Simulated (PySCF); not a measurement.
# C₃H₉BTe: NMR shieldings, spin-spin couplings, relativistic core levels

What do calculations give for the NMR shieldings, spin-spin couplings, relativistic core levels of C₃H₉BTe (`CB(C)C[TeH]`)?

Programs: PySCF 2.14.0, with routines of our own; each step states its level. All values are computed. Atoms count from 0.

## 1. The system as given

14 atoms, charge 0, multiplicity 1; geometry from: GFN2-xTB.

## 2. Optimising the geometry at PBE0-D3(BJ)/def2-SVP

What the job is given:

```
{"job": {"xc": "PBE0", "basis": "def2-SVP", "d3": "d3bj", "grid": 1, "maxiter": 30, "shake": 0.01, "kind": "geom"}, "charge": 0, "multiplicity": 1}
C      1.431780    -0.811220     0.642630
B      0.244830    -0.023060    -0.120830
C      0.099870     1.550190     0.019000
C     -0.677360    -0.796520    -1.051320
Te    -2.104480    -1.167730     0.600490
H      1.516840    -0.459600     1.670980
H      1.296540    -1.870350     0.635890
H      2.382040    -0.573490     0.150010
H      0.968940     2.044190    -0.429760
H     -0.781030     1.956070    -0.425050
H      0.124450     1.872340     1.076280
H     -1.242500    -0.277870    -1.825040
H     -0.432890    -1.768490    -1.406130
H     -2.834180     0.310460     0.455090
```

The run is started by

```sh
$ OMP_NUM_THREADS=1 python heavy_run.py task.json out
```

This one command runs all jobs of the session in turn.

The log of the run:

```text
step   0  E = -412.33897795  max force = 0.029331
step   1  E = -412.34352471  max force = 0.005517
step   2  E = -412.34367630  max force = 0.000924
step   3  E = -412.34370191  max force = 0.000575
step   4  E = -412.34371367  max force = 0.000644
step   5  E = -412.34372130  max force = 0.000306
optimisation converged
```

It took 36 s on 1 thread of Arm Neoverse V2, shared host; peak memory 0.56 GiB.

Step by step:

```csv
step,energy from step 0 (eV),largest force component (eV/Å)
0,0.0000,1.5083
1,-0.1237,0.2837
2,-0.1278,0.0475
3,-0.1285,0.0296
4,-0.1289,0.0331
5,-0.1291,0.0157
```

Close pairs (by a distance rule), those that changed most:

```csv
bond,before (Å),after (Å),change (Å)
B1–C3,1.521,1.563,+0.041
C3–H12,1.063,1.099,+0.035
C0–B1,1.616,1.582,-0.035
C2–H9,1.067,1.101,+0.034
C0–H6,1.068,1.101,+0.033
C3–Te4,2.214,2.197,-0.017
C2–H8,1.096,1.107,+0.011
C0–H5,1.090,1.101,+0.011
```

The next job starts from the end point, and lists it.

```csv
at the end point,value
point group (found at 0.08 Å tolerance),C1
"rotational constants (GHz, main isotopes)","4.763, 1.383, 1.279"
dipole moment (D),0.61
```

## 3. NMR shieldings: PBE0/pcJ-1 Te:dyall-v2z, spin–orbit

What the job is given:

```
{"job": {"kind": "hnmr", "xc": "PBE0", "basis": {"default": "pcJ-1", "Te": "dyall-v2z"}, "rel": "so"}, "charge": 0, "multiplicity": 1}
C      1.215403    -0.760014     0.722804
B      0.091318     0.037145    -0.053922
C      0.022079     1.612592     0.061592
C     -0.835781    -0.716928    -1.060593
Te    -2.324059    -1.047883     0.521604
H      1.349734    -0.414540     1.759510
H      1.088507    -1.853439     0.728652
H      2.171075    -0.551231     0.204845
H      0.900348     2.008250    -0.483499
H     -0.869595     2.073098    -0.390120
H      0.122658     1.972153     1.097381
H     -1.343895    -0.170437    -1.864568
H     -0.545666    -1.725039    -1.386588
H     -3.032209     0.440441     0.295726
```

With the program's defaults for keys left out, this is: PBE0/pcJ-1 Te:dyall-v2z GIAO NMR shielding, X2C with spin-orbit coupling, screened-nuclear two-electron part, Gaussian nuclei, gas phase.

The log of the run:

```text
spin-free SCF
coarse grid: 51000 points
cycle   1  E = -6937.8748408652  dE = -1.143e-01  |g| = 5.125e-01  |ddm| = 2.998e+00
cycle   2  E = -6937.8406523070  dE =  3.419e-02  |g| = 5.838e-01  |ddm| = 1.019e+00
cycle   3  E = -6937.9365204419  dE = -9.587e-02  |g| = 8.682e-02  |ddm| = 6.696e-01
cycle   4  E = -6937.9379700430  dE = -1.450e-03  |g| = 5.698e-02  |ddm| = 1.514e-01
cycle   5  E = -6937.9387410354  dE = -7.710e-04  |g| = 5.712e-03  |ddm| = 5.192e-02
cycle   6  E = -6937.9387494364  dE = -8.401e-06  |g| = 1.667e-03  |ddm| = 8.428e-03
final grid: 107224 points
cycle   7  E = -6937.9393657401  dE = -3.182e-06  |g| = 3.276e-03  |ddm| = 4.594e-03
cycle   8  E = -6937.9393652250  dE =  5.151e-07  |g| = 2.364e-03  |ddm| = 4.198e-03
cycle   9  E = -6937.9393663937  dE = -1.169e-06  |g| = 9.395e-04  |ddm| = 3.126e-03
cycle  10  E = -6937.9393666073  dE = -2.136e-07  |g| = 3.113e-04  |ddm| = 1.010e-03
cycle  11  E = -6937.9393666307  dE = -2.343e-08  |g| = 2.077e-05  |ddm| = 3.379e-04
cycle  12  E = -6937.9393666308  dE = -1.100e-10  |g| = 1.140e-06  |ddm| = 1.657e-05
converged SCF energy = -6937.9393666308
two-component SCF
cycle   1  E = -6937.1112542955  dE = -6.937e+03  |FDS-SDF| = 1.134e+02
cycle   2  E = -6939.0257634770  dE = -1.915e+00  |FDS-SDF| = 3.737e-01
cycle   3  E = -6939.0265644358  dE = -8.010e-04  |FDS-SDF| = 1.414e-02
cycle   4  E = -6939.0266223619  dE = -5.793e-05  |FDS-SDF| = 7.891e-03
cycle   5  E = -6939.0266324786  dE = -1.012e-05  |FDS-SDF| = 2.319e-03
cycle   6  E = -6939.0266374817  dE = -5.003e-06  |FDS-SDF| = 1.090e-03
cycle   7  E = -6939.0266383682  dE = -8.865e-07  |FDS-SDF| = 5.028e-04
cycle   8  E = -6939.0266385075  dE = -1.393e-07  |FDS-SDF| = 1.169e-04
cycle   9  E = -6939.0266385168  dE = -9.290e-09  |FDS-SDF| = 3.082e-05
converged, E = -6939.0266385168

Field gradients (au) and densities at the nuclei (bohr^-3)
atom        Vxx        Vyy        Vzz        centre      nuclear mean
  0 C      0.0484     0.0884    -0.1368        125.721        125.719
  1 B     -0.2192    -0.2640     0.4832         70.899         70.898
  2 C      0.0487     0.0890    -0.1376        125.720        125.718
  3 C     -0.0922    -0.3275     0.4197        125.875        125.873
  4 Te     2.2487     7.0020    -9.2506     224909.490     218098.485
  5 H     -0.1419    -0.1486     0.2905          0.468          0.468
  6 H     -0.1449    -0.1466     0.2915          0.471          0.471
  7 H     -0.1404    -0.1433     0.2837          0.461          0.461
  8 H     -0.1404    -0.1434     0.2838          0.461          0.461
  9 H     -0.1446    -0.1472     0.2918          0.471          0.471
 10 H     -0.1418    -0.1488     0.2905          0.468          0.468
 11 H     -0.1402    -0.1536     0.2939          0.468          0.468
 12 H     -0.1371    -0.1537     0.2908          0.468          0.468
 13 H     -0.0612    -0.0848     0.1460          0.386          0.386
without picture change
  4 Te                         -10.0326                    485643.596

Core orbital energies (eV)
atom   shell        mean    spread
  4 Te 1s       -31665.441   0.000
  4 Te 2s        -4880.200   0.000
  4 Te 3s         -981.647   0.000
  4 Te 4s         -171.296   0.000
  4 Te 5s          -18.129   0.000
  4 Te 2p1/2     -4568.896   0.000
  4 Te 2p3/2     -4294.907   0.030
  4 Te 3p1/2      -853.498   0.000
  4 Te 3p3/2      -801.886   0.087
  4 Te 4p1/2      -126.695   0.000
  4 Te 4p3/2      -116.851   0.234
  4 Te 3d3/2      -576.544   0.086
  4 Te 3d5/2      -565.903   0.113
  4 Te 4d3/2       -45.278   0.304
  4 Te 4d5/2       -43.767   0.395

Shielding tensors (ppm)
atom      isotropic    diamagn.    paramagn.     s11        s22        s33       span
  0 C       177.06      248.91      -71.85     166.96     172.55     191.66      24.70
  1 B        52.21      183.43     -131.22       1.28      31.34     124.01     122.73
  2 C       175.59      249.52      -73.93     165.14     170.29     191.34      26.20
  3 C       169.71      253.06      -83.35     159.94     166.35     182.83      22.89
  4 Te     4607.39     4966.28     -358.89    3798.77    4455.68    5567.72    1768.95
  5 H        30.07       29.63        0.44      26.58      27.93      35.69       9.11
  6 H        31.11       30.28        0.82      26.46      30.96      35.90       9.44
  7 H        30.16       29.51        0.65      25.61      27.15      37.73      12.13
  8 H        29.79       29.70        0.09      25.77      26.18      37.43      11.65
  9 H        31.06       31.02        0.04      26.00      31.50      35.70       9.70
 10 H        30.16       29.96        0.19      26.63      28.05      35.79       9.16
 11 H        28.50       31.30       -2.80      21.04      25.64      38.82      17.78
 12 H        29.42       31.21       -1.78      22.42      26.80      39.04      16.62
 13 H        38.39       29.24        9.16      22.65      43.43      49.10      26.44
```

It took 4.5 min on 1 thread of Arm Neoverse V2, shared host; peak memory 1.9 GiB.

In short:

```csv
quantity,value
energy from spin-orbit coupling,-1.0873 Eh
```

## 4. Spin-spin couplings: PBE0/pcJ-1 Te:dyall-v2z, spin–orbit

Settings changed since step 3:

```diff
@@ -1,2 +1,2 @@
-{"job": {"kind": "hnmr", "xc": "PBE0", "basis": {"default": "pcJ-1", "Te": "dyall-v2z"}, "rel": "so"}, "charge": 0, "multiplicity": 1}
+{"job": {"kind": "hj", "xc": "PBE0", "basis": {"default": "pcJ-1", "Te": "dyall-v2z"}, "rel": "so", "atoms": [4]}, "charge": 0, "multiplicity": 1}
 C      1.215403    -0.760014     0.722804
```

Method: PBE0/pcJ-1 Te:dyall-v2z indirect spin-spin coupling, X2C with spin-orbit coupling, screened-nuclear two-electron part, Gaussian nuclei, gas phase.

The log of the run:

```text
spin-free SCF
coarse grid: 51000 points
cycle   1  E = -6937.8748408652  dE = -1.143e-01  |g| = 5.125e-01  |ddm| = 2.998e+00
cycle   2  E = -6937.8406523070  dE =  3.419e-02  |g| = 5.838e-01  |ddm| = 1.019e+00
cycle   3  E = -6937.9365204419  dE = -9.587e-02  |g| = 8.682e-02  |ddm| = 6.696e-01
cycle   4  E = -6937.9379700430  dE = -1.450e-03  |g| = 5.698e-02  |ddm| = 1.514e-01
cycle   5  E = -6937.9387410354  dE = -7.710e-04  |g| = 5.712e-03  |ddm| = 5.192e-02
cycle   6  E = -6937.9387494364  dE = -8.401e-06  |g| = 1.667e-03  |ddm| = 8.428e-03
final grid: 107224 points
cycle   7  E = -6937.9393657401  dE = -3.182e-06  |g| = 3.276e-03  |ddm| = 4.594e-03
cycle   8  E = -6937.9393652250  dE =  5.151e-07  |g| = 2.364e-03  |ddm| = 4.198e-03
cycle   9  E = -6937.9393663937  dE = -1.169e-06  |g| = 9.395e-04  |ddm| = 3.126e-03
cycle  10  E = -6937.9393666073  dE = -2.136e-07  |g| = 3.113e-04  |ddm| = 1.010e-03
cycle  11  E = -6937.9393666307  dE = -2.343e-08  |g| = 2.077e-05  |ddm| = 3.379e-04
cycle  12  E = -6937.9393666308  dE = -1.100e-10  |g| = 1.140e-06  |ddm| = 1.657e-05
converged SCF energy = -6937.9393666308
two-component SCF
cycle   1  E = -6937.1112542955  dE = -6.937e+03  |FDS-SDF| = 1.134e+02
cycle   2  E = -6939.0257634770  dE = -1.915e+00  |FDS-SDF| = 3.737e-01
cycle   3  E = -6939.0265644358  dE = -8.010e-04  |FDS-SDF| = 1.414e-02
cycle   4  E = -6939.0266223619  dE = -5.793e-05  |FDS-SDF| = 7.891e-03
cycle   5  E = -6939.0266324786  dE = -1.012e-05  |FDS-SDF| = 2.319e-03
cycle   6  E = -6939.0266374817  dE = -5.003e-06  |FDS-SDF| = 1.090e-03
cycle   7  E = -6939.0266383682  dE = -8.865e-07  |FDS-SDF| = 5.028e-04
cycle   8  E = -6939.0266385075  dE = -1.393e-07  |FDS-SDF| = 1.169e-04
cycle   9  E = -6939.0266385168  dE = -9.290e-09  |FDS-SDF| = 3.082e-05
converged, E = -6939.0266385168

Indirect spin-spin couplings
  i        j     bonds      J/Hz   K/1e19 T2/J   anisotropy/Hz
  4 125Te   0  13C    3      -13.79       14.35        13.4
  4 125Te   1  11B    2        9.79       -7.98        48.9
  4 125Te   2  13C    3       -0.23        0.23        14.8
  4 125Te   3  13C    1       60.56      -63.02       145.8
  4 125Te   5   1H    4        0.92       -0.24       -35.0
  4 125Te   6   1H    4       -6.85        1.79       -10.6
  4 125Te   7   1H    4      -26.52        6.94       -55.8
  4 125Te   8   1H    4        6.09       -1.59       -55.6
  4 125Te   9   1H    4        0.06       -0.01        -7.5
  4 125Te  10   1H    4        4.98       -1.30       -30.7
  4 125Te  11   1H    2      -20.51        5.37        57.7
  4 125Te  12   1H    2      -73.17       19.15        73.7
  4 125Te  13   1H    1      301.59      -78.92      -940.2
```

It took 3.7 min on 1 thread of Arm Neoverse V2, shared host; peak memory 1.4 GiB.

Key values:

```csv
quantity,value
energy from spin-orbit coupling,-1.0873 Eh
```

## 5. Relativistic core levels: PBE0/pcJ-1 Te:dyall-v2z, spin–orbit

Settings changed since step 4:

```diff
@@ -1,2 +1,2 @@
-{"job": {"kind": "hj", "xc": "PBE0", "basis": {"default": "pcJ-1", "Te": "dyall-v2z"}, "rel": "so", "atoms": [4]}, "charge": 0, "multiplicity": 1}
+{"job": {"kind": "hxps", "xc": "PBE0", "basis": {"default": "pcJ-1", "Te": "dyall-v2z"}, "rel": "so", "holes": [[4, "3d"]]}, "charge": 0, "multiplicity": 1}
 C      1.215403    -0.760014     0.722804
```

With the program's defaults for keys left out, this is: PBE0/pcJ-1 Te:dyall-v2z core ionisation, delta-SCF with one localised hole, X2C with spin-orbit coupling, screened-nuclear two-electron part, Gaussian nuclei, gas phase.

The log of the run:

```text
spin-free SCF
coarse grid: 51000 points
cycle   1  E = -6937.8748408652  dE = -1.143e-01  |g| = 5.125e-01  |ddm| = 2.998e+00
cycle   2  E = -6937.8406523070  dE =  3.419e-02  |g| = 5.838e-01  |ddm| = 1.019e+00
cycle   3  E = -6937.9365204419  dE = -9.587e-02  |g| = 8.682e-02  |ddm| = 6.696e-01
cycle   4  E = -6937.9379700430  dE = -1.450e-03  |g| = 5.698e-02  |ddm| = 1.514e-01
cycle   5  E = -6937.9387410354  dE = -7.710e-04  |g| = 5.712e-03  |ddm| = 5.192e-02
cycle   6  E = -6937.9387494364  dE = -8.401e-06  |g| = 1.667e-03  |ddm| = 8.428e-03
final grid: 107224 points
cycle   7  E = -6937.9393657401  dE = -3.182e-06  |g| = 3.276e-03  |ddm| = 4.594e-03
cycle   8  E = -6937.9393652250  dE =  5.151e-07  |g| = 2.364e-03  |ddm| = 4.198e-03
cycle   9  E = -6937.9393663937  dE = -1.169e-06  |g| = 9.395e-04  |ddm| = 3.126e-03
cycle  10  E = -6937.9393666073  dE = -2.136e-07  |g| = 3.113e-04  |ddm| = 1.010e-03
cycle  11  E = -6937.9393666307  dE = -2.343e-08  |g| = 2.077e-05  |ddm| = 3.379e-04
cycle  12  E = -6937.9393666308  dE = -1.100e-10  |g| = 1.140e-06  |ddm| = 1.657e-05
converged SCF energy = -6937.9393666308
two-component SCF
cycle   1  E = -6937.1112542955  dE = -6.937e+03  |FDS-SDF| = 1.134e+02
cycle   2  E = -6939.0257634770  dE = -1.915e+00  |FDS-SDF| = 3.737e-01
cycle   3  E = -6939.0265644358  dE = -8.010e-04  |FDS-SDF| = 1.414e-02
cycle   4  E = -6939.0266223619  dE = -5.793e-05  |FDS-SDF| = 7.891e-03
cycle   5  E = -6939.0266324786  dE = -1.012e-05  |FDS-SDF| = 2.319e-03
cycle   6  E = -6939.0266374817  dE = -5.003e-06  |FDS-SDF| = 1.090e-03
cycle   7  E = -6939.0266383682  dE = -8.865e-07  |FDS-SDF| = 5.028e-04
cycle   8  E = -6939.0266385075  dE = -1.393e-07  |FDS-SDF| = 1.169e-04
cycle   9  E = -6939.0266385168  dE = -9.290e-09  |FDS-SDF| = 3.082e-05
converged, E = -6939.0266385168

Field gradients (au) and densities at the nuclei (bohr^-3)
atom        Vxx        Vyy        Vzz        centre      nuclear mean
  0 C      0.0484     0.0884    -0.1368        125.721        125.719
  1 B     -0.2192    -0.2640     0.4832         70.899         70.898
  2 C      0.0487     0.0890    -0.1376        125.720        125.718
  3 C     -0.0922    -0.3275     0.4197        125.875        125.873
  4 Te     2.2487     7.0020    -9.2506     224909.490     218098.485
  5 H     -0.1419    -0.1486     0.2905          0.468          0.468
  6 H     -0.1449    -0.1466     0.2915          0.471          0.471
  7 H     -0.1404    -0.1433     0.2837          0.461          0.461
  8 H     -0.1404    -0.1434     0.2838          0.461          0.461
  9 H     -0.1446    -0.1472     0.2918          0.471          0.471
 10 H     -0.1418    -0.1488     0.2905          0.468          0.468
 11 H     -0.1402    -0.1536     0.2939          0.468          0.468
 12 H     -0.1371    -0.1537     0.2908          0.468          0.468
 13 H     -0.0612    -0.0848     0.1460          0.386          0.386
without picture change
  4 Te                         -10.0326                    485643.596

Core orbital energies (eV)
atom   shell        mean    spread
  4 Te 1s       -31665.441   0.000
  4 Te 2s        -4880.200   0.000
  4 Te 3s         -981.647   0.000
  4 Te 4s         -171.296   0.000
  4 Te 5s          -18.129   0.000
  4 Te 2p1/2     -4568.896   0.000
  4 Te 2p3/2     -4294.907   0.030
  4 Te 3p1/2      -853.498   0.000
  4 Te 3p3/2      -801.886   0.087
  4 Te 4p1/2      -126.695   0.000
  4 Te 4p3/2      -116.851   0.234
  4 Te 3d3/2      -576.544   0.086
  4 Te 3d5/2      -565.903   0.113
  4 Te 4d3/2       -45.278   0.304
  4 Te 4d5/2       -43.767   0.395

hole in 3d5/2 of atom 4
cycle   1  E = -6917.1040440306  dE = -6.917e+03  |FDS-SDF| = 4.659e+00
cycle   2  E = -6917.2926072808  dE = -1.886e-01  |FDS-SDF| = 3.537e+00
cycle   3  E = -6917.7917200664  dE = -4.991e-01  |FDS-SDF| = 2.106e-01
cycle   4  E = -6917.7959904744  dE = -4.270e-03  |FDS-SDF| = 1.406e-01
cycle   5  E = -6917.8010895041  dE = -5.099e-03  |FDS-SDF| = 2.136e-02
cycle   6  E = -6917.8011905000  dE = -1.010e-04  |FDS-SDF| = 3.594e-03
cycle   7  E = -6917.8011945203  dE = -4.020e-06  |FDS-SDF| = 9.128e-04
cycle   8  E = -6917.8011948050  dE = -2.847e-07  |FDS-SDF| = 2.829e-04
cycle   9  E = -6917.8011948431  dE = -3.816e-08  |FDS-SDF| = 1.070e-04
converged, E = -6917.8011948431

Core binding energies (eV)
atom   line    delta-SCF   -orbital   splitting
  4 Te 3d5/2     577.556     565.90    10.641
```

Wall time 2.8 min (1 thread of Arm Neoverse V2, shared host); peak memory 1.6 GiB.

From this job:

```csv
quantity,value
energy from spin-orbit coupling,-1.0873 Eh
```

## 6. NMR shieldings: PBE0/pcJ-1 Te:dyall-v2z, spin-free

Settings changed since step 5:

```diff
@@ -1,2 +1,2 @@
-{"job": {"kind": "hxps", "xc": "PBE0", "basis": {"default": "pcJ-1", "Te": "dyall-v2z"}, "rel": "so", "holes": [[4, "3d"]]}, "charge": 0, "multiplicity": 1}
+{"job": {"kind": "hnmr", "xc": "PBE0", "basis": {"default": "pcJ-1", "Te": "dyall-v2z"}, "rel": "sf"}, "charge": 0, "multiplicity": 1}
 C      1.215403    -0.760014     0.722804
```

With the program's defaults for keys left out, this is: PBE0/pcJ-1 Te:dyall-v2z GIAO NMR shielding, spin-free X2C, Gaussian nuclei, gas phase.

The log of the run:

```text
spin-free SCF
coarse grid: 51000 points
cycle   1  E = -6937.8748408652  dE = -1.143e-01  |g| = 5.125e-01  |ddm| = 2.998e+00
cycle   2  E = -6937.8406523070  dE =  3.419e-02  |g| = 5.838e-01  |ddm| = 1.019e+00
cycle   3  E = -6937.9365204419  dE = -9.587e-02  |g| = 8.682e-02  |ddm| = 6.696e-01
cycle   4  E = -6937.9379700430  dE = -1.450e-03  |g| = 5.698e-02  |ddm| = 1.514e-01
cycle   5  E = -6937.9387410354  dE = -7.710e-04  |g| = 5.712e-03  |ddm| = 5.192e-02
cycle   6  E = -6937.9387494364  dE = -8.401e-06  |g| = 1.667e-03  |ddm| = 8.428e-03
final grid: 107224 points
cycle   7  E = -6937.9393657401  dE = -3.182e-06  |g| = 3.276e-03  |ddm| = 4.594e-03
cycle   8  E = -6937.9393652250  dE =  5.151e-07  |g| = 2.364e-03  |ddm| = 4.198e-03
cycle   9  E = -6937.9393663937  dE = -1.169e-06  |g| = 9.395e-04  |ddm| = 3.126e-03
cycle  10  E = -6937.9393666073  dE = -2.136e-07  |g| = 3.113e-04  |ddm| = 1.010e-03
cycle  11  E = -6937.9393666307  dE = -2.343e-08  |g| = 2.077e-05  |ddm| = 3.379e-04
cycle  12  E = -6937.9393666308  dE = -1.100e-10  |g| = 1.140e-06  |ddm| = 1.657e-05
converged SCF energy = -6937.9393666308
check of the scalar solution
cycle   1  E = -6937.9393666309  dE = -6.938e+03  |FDS-SDF| = 1.140e-06
cycle   2  E = -6937.9393666309  dE =  5.002e-11  |FDS-SDF| = 8.138e-07
converged, E = -6937.9393666309

Field gradients (au) and densities at the nuclei (bohr^-3)
atom        Vxx        Vyy        Vzz        centre      nuclear mean
  0 C      0.0483     0.0884    -0.1366        125.721        125.719
  1 B     -0.2191    -0.2642     0.4833         70.899         70.898
  2 C      0.0487     0.0889    -0.1376        125.720        125.718
  3 C     -0.0932    -0.3288     0.4220        125.875        125.873
  4 Te     2.2330     7.0275    -9.2606     224746.645     217935.518
  5 H     -0.1419    -0.1486     0.2905          0.468          0.468
  6 H     -0.1449    -0.1466     0.2915          0.471          0.471
  7 H     -0.1404    -0.1433     0.2837          0.461          0.461
  8 H     -0.1404    -0.1434     0.2838          0.461          0.461
  9 H     -0.1446    -0.1472     0.2918          0.471          0.471
 10 H     -0.1417    -0.1488     0.2905          0.468          0.468
 11 H     -0.1402    -0.1536     0.2938          0.468          0.468
 12 H     -0.1370    -0.1537     0.2908          0.468          0.468
 13 H     -0.0612    -0.0849     0.1462          0.385          0.385
without picture change
  4 Te                         -10.0499                    485661.197

Core orbital energies (eV)
atom   shell        mean    spread
  4 Te 1s       -31667.103   0.000
  4 Te 2s        -4880.586   0.000
  4 Te 3s         -981.767   0.000
  4 Te 4s         -171.338   0.000
  4 Te 5s          -18.141   0.000
  4 Te 2p        -4382.665   0.050
  4 Te 3p         -818.483   0.146
  4 Te 4p         -120.027   0.386
  4 Te 3d         -570.218   0.125
  4 Te 4d          -44.394   0.443

Shielding tensors (ppm)
atom      isotropic    diamagn.    paramagn.     s11        s22        s33       span
  0 C       174.43      249.84      -75.41     164.22     171.62     187.44      23.22
  1 B        52.26      183.92     -131.66       0.10      32.31     124.36     124.26
  2 C       173.62      250.46      -76.83     162.32     170.77     187.78      25.45
  3 C       163.00      253.79      -90.79     154.77     162.02     172.20      17.43
  4 Te     3477.48     5417.24    -1939.76    2888.32    2969.73    4574.39    1686.07
  5 H        30.27       29.63        0.63      26.88      28.22      35.70       8.83
  6 H        31.14       30.28        0.87      26.42      30.98      36.03       9.62
  7 H        30.85       29.51        1.34      27.00      27.74      37.81      10.81
  8 H        30.88       29.71        1.16      26.87      27.85      37.91      11.04
  9 H        31.17       31.03        0.14      26.24      31.44      35.82       9.58
 10 H        30.31       29.96        0.35      27.06      28.23      35.66       8.61
 11 H        29.28       31.15       -1.87      22.71      26.27      38.86      16.15
 12 H        29.88       31.07       -1.19      23.71      26.73      39.21      15.50
 13 H        30.08       29.16        0.92      18.60      24.53      47.10      28.50
```

Run time: 83 s. Hardware: 1 thread of Arm Neoverse V2, shared host; peak memory 1.5 GiB.

(Part 1 of 2 ends here.)
